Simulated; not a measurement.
# H6O3Si2: molecular dynamics

The plan is to follow the molecule's vibrations and see whether its bonds hold. The start is relaxed first. Runs: 150 steps of 0.25 fs under a Langevin thermostat, set from 200 K to 600 K by a schedule; 40 steps of 3 fs at constant energy, with velocities drawn for 3000 K. SMILES of the start: O[SiH](O)O[SiH3].

All numbers below are computed with an electronic-structure code (RKS BHLYP-D4/STO-3G).

## Step 1: The system as given

Bond lengths: Si1–H2 1.460 Å, Si1–O3 1.680 Å, O3–H4 1.010 Å, Si1–O5 1.679 Å, O5–Si6 1.680 Å, Si6–H7 1.460 Å, Si6–H8 1.460 Å, Si6–H9 1.460 Å, Si1–O10 1.679 Å, O10–H11 1.010 Å. Angles (14 of 15 angles, heavy atoms first): O3–Si1–O5 109.5°, O3–Si1–O10 109.5°, O5–Si1–O10 109.5°, Si1–O5–Si6 125.0°, H2–Si1–O3 109.4°, H2–Si1–O5 109.5°, H2–Si1–O10 109.5°, Si1–O3–H4 109.5°, O5–Si6–H7 109.5°, O5–Si6–H8 109.5°, O5–Si6–H9 109.5°, Si1–O10–H11 109.5°, H7–Si6–H8 109.4°, H7–Si6–H9 109.4°.

As a file:

```xyz
11

Si    0.0000    0.0000    0.0000
H     0.0000    0.0000    1.4600
O     1.5842    0.0000   -0.5594
H     1.9006   -0.9521   -0.6761
O    -0.7913    1.3709   -0.5594
Si   -2.4002    1.4263   -1.0396
H    -3.2124    0.6421   -0.1138
H    -2.8620    2.8114   -1.0378
H    -2.5267    0.8736   -2.3850
O    -0.7913   -1.3709   -0.5594
H    -1.2459   -1.8365    0.2129
```

## Step 2: Preparing the start

File input.yaml:

```yaml
crystal:
  periodic: [false, false, false]
  atoms:
    - { symbol: Si, position_ang: [0.0, 0.0, 0.0] }
    - { symbol: H, position_ang: [0.0, 0.0, 1.46] }
    - { symbol: O, position_ang: [1.5842, 0.0, -0.5594] }
    - { symbol: H, position_ang: [1.9006, -0.9521, -0.6761] }
    - { symbol: O, position_ang: [-0.7913, 1.3709, -0.5594] }
    - { symbol: Si, position_ang: [-2.4002, 1.4263, -1.0396] }
    - { symbol: H, position_ang: [-3.2124, 0.6421, -0.1138] }
    - { symbol: H, position_ang: [-2.862, 2.8114, -1.0378] }
    - { symbol: H, position_ang: [-2.5267, 0.8736, -2.385] }
    - { symbol: O, position_ang: [-0.7913, -1.3709, -0.5594] }
    - { symbol: H, position_ang: [-1.2459, -1.8365, 0.2129] }
basis:
  gaussian: { orbitals: STO-3G }
hamiltonian:
  xc: { name: BHLYP }
  dispersion: d4
relax:
  f_tol: 0.02
  max_steps: 40
```

Started as:

```bash
dft run input.yaml --threads 1 --pin off --max-ram 2048MiB --backend cpu --events-out ev --progress --plain --runs-dir out
```

The log of the run (excerpt; [...] marks lines left out):

```text
Warning: RAYON_NUM_THREADS=1 ignored (pool sized by the plan → 1); use --threads N
[...]
Functional definition: BHLYP
[...]
536 factors; integrals over basis functions are off by at most 8.5e-6 eV
[...]
mean field -21724.81339237 eV, -798.3721665621 hartree, gradient 3.9e-5 eV, S^2 0.000000; 0 other end points of the search recorded, 0 dependent functions left out
[...]
reference -21724.81352659 eV, -798.3721714945 hartree; 29, 29 occupied and 10, 10 virtual orbitals, 536 factors
relax step   1: F+E_penalty+E_count = -21725.11347626 eV  Δ(F+E_penalty+E_count) = +0.000e0 eV  max|allowed force component| = 6.762e-1 eV/Å  Δτ_max = 0.0000 Å  (21 SCF iters, accepted)
[...]
relax step   3: F+E_penalty+E_count = -21725.23359061 eV  Δ(F+E_penalty+E_count) = -8.483e-3 eV  max|allowed force component| = 1.144e-1 eV/Å  Δτ_max = 0.0518 Å  (25 SCF iters, accepted)
[...]
relax step   5: F+E_penalty+E_count = -21725.24679643 eV  Δ(F+E_penalty+E_count) = -4.263e-3 eV  max|allowed force component| = 1.048e-1 eV/Å  Δτ_max = 0.0552 Å  (25 SCF iters, accepted)
[...]
relax step   7: F+E_penalty+E_count = -21725.26563722 eV  Δ(F+E_penalty+E_count) = -1.352e-2 eV  max|allowed force component| = 4.992e-1 eV/Å  Δτ_max = 0.0565 Å  (25 SCF iters, accepted)
[...]
relax step   9: F+E_penalty+E_count = -21725.30816178 eV  Δ(F+E_penalty+E_count) = -1.576e-2 eV  max|allowed force component| = 4.909e-1 eV/Å  Δτ_max = 0.1856 Å  (24 SCF iters, accepted)
[...]
relax step  10: F+E_penalty+E_count = -21725.31540273 eV  Δ(F+E_penalty+E_count) = -7.241e-3 eV  max|allowed force component| = 7.707e-1 eV/Å  Δτ_max = 0.1932 Å  (24 SCF iters, accepted)
[...]
relax step  11: F+E_penalty+E_count = -21725.31406998 eV  Δ(F+E_penalty+E_count) = +1.333e-3 eV  max|allowed force component| = 5.868e-1 eV/Å  Δτ_max = 0.2000 Å  (30 SCF iters, rejected (line search))
[...]
537 factors; integrals over basis functions are off by at most 1.3e-5 eV
mean field -21725.03426188 eV, -798.3802833671 hartree, gradient 2.4e-5 eV, S^2 0.000000; 0 other end points of the search recorded, 0 dependent functions left out
[...]
reference -21725.03439299 eV, -798.3802881850 hartree; 29, 29 occupied and 10, 10 virtual orbitals, 537 factors
```

## Step 3: More of the same log: start relaxed

The log, continued (excerpt; [...] marks lines left out):

```text
relax step  12: F+E_penalty+E_count = -21725.34196579 eV  Δ(F+E_penalty+E_count) = -2.656e-2 eV  max|allowed force component| = 1.987e-1 eV/Å  Δτ_max = 0.1000 Å  (25 SCF iters, accepted)
[...]
relax step  14: F+E_penalty+E_count = -21725.35766085 eV  Δ(F+E_penalty+E_count) = -6.891e-3 eV  max|allowed force component| = 1.846e-1 eV/Å  Δτ_max = 0.1496 Å  (24 SCF iters, accepted)
[...]
relax step  16: F+E_penalty+E_count = -21725.36029944 eV  Δ(F+E_penalty+E_count) = -2.639e-3 eV  max|allowed force component| = 5.621e-2 eV/Å  Δτ_max = 0.0663 Å  (24 SCF iters, accepted)
[...]
relax step  18: F+E_penalty+E_count = -21725.36121911 eV  Δ(F+E_penalty+E_count) = -6.701e-4 eV  max|allowed force component| = 3.250e-2 eV/Å  Δτ_max = 0.0310 Å  (25 SCF iters, accepted)
[...]
Atom 1 at     0.512584    -0.028083     1.622065 Å, force     0.002721     0.001423     0.003888 eV/Å
Atom 2 at     1.228105     0.042391    -0.792216 Å, force     0.001956     0.000684     0.003494 eV/Å
Atom 3 at     0.876972    -0.276335    -1.675422 Å, force    -0.002934    -0.000466    -0.000747 eV/Å
Atom 4 at    -1.096437     1.183402     0.159994 Å, force     0.008835    -0.005460     0.003262 eV/Å
Atom 5 at    -2.177194     1.321509    -1.107596 Å, force    -0.000347    -0.000205     0.000434 eV/Å
Atom 6 at    -3.329242     0.490700    -0.899595 Å, force     0.000104     0.000170    -0.000434 eV/Å
Atom 7 at    -2.596508     2.689174    -1.174061 Å, force     0.000115    -0.001559     0.000374 eV/Å
Atom 8 at    -1.581337     0.952372    -2.361616 Å, force     0.000114     0.000199    -0.001618 eV/Å
Atom 9 at    -0.839308    -1.509594    -0.079527 Å, force    -0.000972    -0.003392     0.003562 eV/Å
Atom 10 at    -1.304267    -1.823731     0.749541 Å, force     0.000275     0.000204    -0.003772 eV/Å
Dipole moment:    -0.246557    -0.123710     0.079288 e Å
```

Run time: 52 s. Hardware: 1 thread of Arm Neoverse V1, shared host; peak memory 0.11 GiB.

Step by step:

| step | energy from step 1 (eV) | largest force component (eV/Å) |
| --- | --- | --- |
| 1 | 0.0000 | 0.6762 |
| 2 | -0.1116 | 0.3123 |
| 3 | -0.1201 | 0.1144 |
| 4 | -0.1291 | 0.0630 |
| 5 | -0.1333 | 0.1048 |
| 6 | -0.1386 | 0.7728 |
| 7 | -0.1522 | 0.4992 |
| 8 | -0.1789 | 0.2425 |
| 9 | -0.1947 | 0.4909 |
| 10 | -0.2019 | 0.7707 |
| 11x | -0.2006 | 0.5868 |
| 12 | -0.2285 | 0.1987 |
| 13 | -0.2373 | 0.0979 |
| 14 | -0.2442 | 0.1846 |
| 15x | -0.2438 | 0.3000 |
| 16 | -0.2468 | 0.0562 |
| 17 | -0.2471 | 0.0570 |
| 18 | -0.2477 | 0.0325 |
| 19 | -0.2479 | 0.0232 |
| 20 | -0.2480 | 0.0099 |

Step 1 is the start. 2 steps were tried and not accepted (marked x).

After: Bond lengths: Si1–H2 1.432 Å, Si1–O3 1.677 Å, O3–H4 1.002 Å, Si1–O5 1.652 Å, O5–Si6 1.671 Å, Si6–H7 1.436 Å, Si6–H8 1.432 Å, Si6–H9 1.437 Å, Si1–O10 1.685 Å, O10–H11 1.001 Å. Angles (14 of 15 angles, heavy atoms first): O3–Si1–O5 112.0°, O3–Si1–O10 105.8°, O5–Si1–O10 109.0°, Si1–O5–Si6 122.8°, H2–Si1–O3 108.0°, H2–Si1–O5 107.4°, H2–Si1–O10 114.8°, Si1–O3–H4 106.7°, O5–Si6–H7 111.2°, O5–Si6–H8 107.7°, O5–Si6–H9 111.9°, Si1–O10–H11 107.5°, H7–Si6–H8 108.9°, H7–Si6–H9 108.1°.

## Step 4: Run 1

150 steps of 0.25 fs under a Langevin thermostat, set from 200 K to 600 K by a schedule, from the relaxed start.

File input.yaml:

```yaml
crystal:
  periodic: [false, false, false]
  atoms:
    - { symbol: Si, position_ang: [-0.038367, -0.077006, 0.300833] }
    - { symbol: H, position_ang: [0.512584, -0.028083, 1.622065] }
    - { symbol: O, position_ang: [1.228105, 0.042391, -0.792216] }
    - { symbol: H, position_ang: [0.876972, -0.276335, -1.675422] }
    - { symbol: O, position_ang: [-1.096437, 1.183402, 0.159994] }
    - { symbol: Si, position_ang: [-2.177194, 1.321509, -1.107596] }
    - { symbol: H, position_ang: [-3.329242, 0.4907, -0.899595] }
    - { symbol: H, position_ang: [-2.596508, 2.689174, -1.174061] }
    - { symbol: H, position_ang: [-1.581337, 0.952372, -2.361616] }
    - { symbol: O, position_ang: [-0.839308, -1.509594, -0.079527] }
    - { symbol: H, position_ang: [-1.304267, -1.823731, 0.749541] }
basis:
  gaussian: { orbitals: STO-3G }
hamiltonian:
  xc: { name: BHLYP }
  dispersion: d4
md:
  timestep: 0.25
  n_steps: 150
  ensemble: nvt_langevin
  temperature: 200.0
  initial_velocities: maxwell_boltzmann
  seed: 711812
  friction: 0.01
  temperature_schedule:
    - { n_steps: 37, end_temperature: 200.0 }
    - { n_steps: 113, end_temperature: 600.0 }
```

Started as:

```bash
dft run input.yaml --threads 1 --pin off --max-ram 2048MiB --backend cpu --events-out ev --progress --plain --runs-dir out
```

The log of the run (excerpt; [...] marks lines left out):

```text
Warning: RAYON_NUM_THREADS=1 ignored (pool sized by the plan → 1); use --threads N
[...]
[... 1 set-up line as earlier in the session ...]
[...]
540 factors; integrals over basis functions are off by at most 1.1e-5 eV
[...]
mean field -21725.05237395 eV, -798.3809489732 hartree, gradient 2.5e-5 eV, S^2 0.000000; 0 other end points of the search recorded, 0 dependent functions left out
[...]
reference -21725.05250461 eV, -798.3809537749 hartree; 29, 29 occupied and 10, 10 virtual orbitals, 540 factors
md step     0: t =     0.00 fs  T =   181.8 K (target 200.0 K)  F+E_penalty+E_count = -21725.36149799 eV  E_kin = 0.258520 eV  (21 SCF iters)
[...]
md step    18: t =     4.50 fs  T =   127.0 K (target 200.0 K)  F+E_penalty+E_count = -21725.29459277 eV  E_kin = 0.180635 eV  (21 SCF iters)
[...]
md step    36: t =     9.00 fs  T =   124.6 K (target 200.0 K)  F+E_penalty+E_count = -21725.22586702 eV  E_kin = 0.177204 eV  (21 SCF iters)
[...]
md step    54: t =    13.50 fs  T =   149.7 K (target 258.4 K)  F+E_penalty+E_count = -21725.23798744 eV  E_kin = 0.212841 eV  (21 SCF iters)
[...]
md step    72: t =    18.00 fs  T =   140.0 K (target 322.1 K)  F+E_penalty+E_count = -21725.17986128 eV  E_kin = 0.199005 eV  (21 SCF iters)
md step    73: t =    18.25 fs  T =   133.9 K (target 325.7 K)  F+E_penalty+E_count = -21725.17210495 eV  E_kin = 0.190331 eV  (21 SCF iters)
```

## Step 5: The output, continued: dynamics from the start

The log, continued (excerpt; [...] marks lines left out):

```text
md step    74: t =    18.50 fs  T =   133.3 K (target 329.2 K)  F+E_penalty+E_count = -21725.16677876 eV  E_kin = 0.189545 eV  (21 SCF iters)
[...]
md step    93: t =    23.25 fs  T =   123.5 K (target 396.5 K)  F+E_penalty+E_count = -21725.07370275 eV  E_kin = 0.175604 eV  (21 SCF iters)
[...]
md step   112: t =    28.00 fs  T =   152.0 K (target 463.7 K)  F+E_penalty+E_count = -21725.07228396 eV  E_kin = 0.216147 eV  (21 SCF iters)
[...]
md step   131: t =    32.75 fs  T =   264.1 K (target 531.0 K)  F+E_penalty+E_count = -21725.12459268 eV  E_kin = 0.375545 eV  (21 SCF iters)
[...]
md step   149: t =    37.25 fs  T =   260.0 K (target 594.7 K)  F+E_penalty+E_count = -21725.04637748 eV  E_kin = 0.369738 eV  (27 SCF iters)
[...]
md step   150: t =    37.50 fs  T =   275.3 K (target 598.2 K)  F+E_penalty+E_count = -21725.04696939 eV  E_kin = 0.391478 eV  (22 SCF iters)
[...]
Atom 1 at     0.547281    -0.255053     1.630447 Å, force     0.113138     0.458390    -0.108213 eV/Å
Atom 2 at     1.146694     0.126918    -0.831679 Å, force     1.737815    -0.214421    -0.487715 eV/Å
Atom 3 at     0.764005    -0.025039    -1.739921 Å, force    -0.201758    -0.077732     0.135606 eV/Å
Atom 4 at    -0.969334     1.180213     0.133300 Å, force    -1.326508     1.317743     0.509076 eV/Å
Atom 5 at    -2.109540     1.303474    -1.073973 Å, force     0.172393     0.600341    -0.071421 eV/Å
Atom 6 at    -3.313900     0.672737    -0.624038 Å, force    -0.243099     0.187462    -0.053370 eV/Å
Atom 7 at    -2.292423     2.710497    -1.423348 Å, force    -0.056162    -0.736025     0.330314 eV/Å
Atom 8 at    -1.677447     0.608223    -2.244767 Å, force     0.033333    -0.066820    -0.234384 eV/Å
Atom 9 at    -0.859408    -1.529434    -0.131819 Å, force     0.291988     0.981656     0.280680 eV/Å
Atom 10 at    -1.737383    -1.458448     0.357969 Å, force     0.092048    -0.166942     0.016909 eV/Å
Dipole moment:    -0.347435     0.067232     0.046149 e Å
```

It took 6 min on 1 thread of Arm Neoverse V1, shared host; peak memory 0.11 GiB.

(Part 1 of 2 ends here.)
